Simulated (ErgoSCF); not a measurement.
# HF/def2-SVPD run of C2HF3 (trifluoroethylene)

What is the electronic atomisation energy of C2HF3 (trifluoroethylene) at HF/def2-SVPD? 

Program for the calculation: ErgoSCF 3.8.

4 further runs of the same task are left out: 1 that didn't finish, 3 set aside as unsound or not needed.

## Step 1: Starting point

C2HF3 has 6 atoms, charge 0, and is taken as a singlet. As SMILES, `FC=C(F)F`. Geometry: relaxed at PBE0-D4/def2-TZVP.

Bond lengths: F1–C2 1.332 Å, C2–C3 1.320 Å, C3–F4 1.308 Å, C3–F5 1.312 Å, C2–H6 1.080 Å. Angles: F1–C2–C3 120.8°, C2–C3–F4 125.2°, C2–C3–F5 122.9°, F4–C3–F5 111.9°, F1–C2–H6 116.4°, C3–C2–H6 122.8°.

## Step 2: The energy at HF/def2-SVPD

input.ego

```
# single point, C2HF3
set_nthreads(1)
molecule_inline Angstrom
F  -0.886000 -0.775600 1.311900
C  -0.353300 0.181600 0.553600
C  0.342700 -0.121300 -0.526600
F  0.577800 -1.334100 -0.955300
F  0.885500 0.787000 -1.303100
H  -0.524600 1.198400 0.873400
EOF
scf.output_mulliken_pop = 1
scf.max_number_of_iterations = 120
basis = "def2-SVPD"
charge = 0
scf.use_diagonalization = 1
tmpdir = "."
run "HF"
```

The basis set def2-SVPD is read from a file made from the Basis Set Exchange's data (not shown).

Started as:

```sh
$ ergo input.ego
```

The log of the run, cut to the lines that bear on the results:

```text
[...]
INSC SCF_general constructor, number of basis functions: 117
[...]
INSC Energy   1 =       -139.34044247193
[...]
INDE E_LUMO =          0.08873239277
[...]
INSC Energy  19 =       -374.29879301370  ( diff      0.000000000000000 )
[...]
RESC CONVERGED after  19 iterations.
RESC FINAL ENERGY:       -374.29879301370
[...]
INSC SCF: dipole_moment_x [atomic units] =      -0.06417379
INSC SCF: dipole_moment_y [atomic units] =       0.57349138
INSC SCF: dipole_moment_z [atomic units] =       0.13086696
[...]
```

Run time: 2.1 min. Hardware: 1 thread of Arm Neoverse V1, shared host; peak memory 0.26 GiB.

## Step 3: The C atom at the same level

job.ego

```
set_nthreads("env")
molecule_inline
C  0.00000000 0.00000000 0.00000000
EOF
scf.max_number_of_iterations = 120
scf.use_diagonalization = 1
scf.output_mulliken_pop = 1
tmpdir = "."
spin_polarization = 2
basis = "def2-SVPD"
run "HF"
```

The basis set def2-SVPD is read from a file made from the Basis Set Exchange's data (not shown).

Run the same way, it converges to -37.64626 Eh (log not shown).

## Step 4: The F atom at the same level

mol.xyz

```xyz
1

F      0.000000     0.000000     0.000000
```

job.ego

```
set_nthreads(1)
tmpdir = "."
scf.output_mulliken_pop = 1
spin_polarization = 1
scf.use_diagonalization = 1
scf.max_number_of_iterations = 120
basis = "def2-SVPD"
molecule "mol.xyz"
run "HF"
```

The basis set def2-SVPD is read from a file made from the Basis Set Exchange's data (not shown).

Started as:

```sh
$ ergo < job.ego
```

The log of the run, cut to the lines that bear on the results:

```text
[...]
INSC SCF_general constructor, number of basis functions: 23
[...]
INSC Energy   1 =        -38.95219335968
[...]
INDE E_LUMO =          0.02926544298
[...]
INSC Energy  11 =        -99.28960013017  ( diff     -0.000000000005087 )
[...]
RESC CONVERGED after  11 iterations.
RESC FINAL ENERGY:        -99.28960013017
RESC FINAL <S2> =          0.75362754796
[...]
INSC SCF: dipole_moment_x [atomic units] =      -0.00000000
INSC SCF: dipole_moment_y [atomic units] =       0.00000000
INSC SCF: dipole_moment_z [atomic units] =       0.00000000
[...]
```

Wall time 0.89 s (1 thread of Arm Neoverse V1, shared host); peak memory 0.26 GiB.

## Step 5: The H atom at the same level

input.ego

```
set_nthreads(1)
basis = "def2-SVPD"
scf.max_number_of_iterations = 120
scf.output_mulliken_pop = 1
spin_polarization = 1
scf.use_diagonalization = 1
tmpdir = "."
molecule_inline Angstrom
H        0.000000       0.000000       0.000000
EOF
run "HF"
```

The basis set def2-SVPD is read from a file made from the Basis Set Exchange's data (not shown).

Run the same way, it converges to -0.49928 Eh (log not shown).

## Step 6: What came out

Level: HF/def2-SVPD.

| quantity | value |
| --- | --- |
| molecule: total energy | -374.29879 Eh |
| molecule: dipole moment | 1.50 D |
| C atom: total energy | -37.64626 Eh |
| C atom: dipole moment | 0.00 D |
| C atom: ⟨S²⟩ | 2.010 |
| F atom: total energy | -99.28960 Eh |
| F atom: dipole moment | 0.00 D |
| F atom: ⟨S²⟩ | 0.754 |
| H atom: total energy | -0.49928 Eh |
| H atom: dipole moment | 0.00 D |
| H atom: ⟨S²⟩ | 0.750 |
| electronic atomisation energy | 17.366 eV |

Taking the molecule apart into free atoms costs 17.37 eV (400 kcal/mol), before zero-point energy and without spin-orbit coupling. Hartree–Fock lacks the correlation of the bonding pairs, which as a rule makes this value much too low; in minimal bases other errors can mask that.
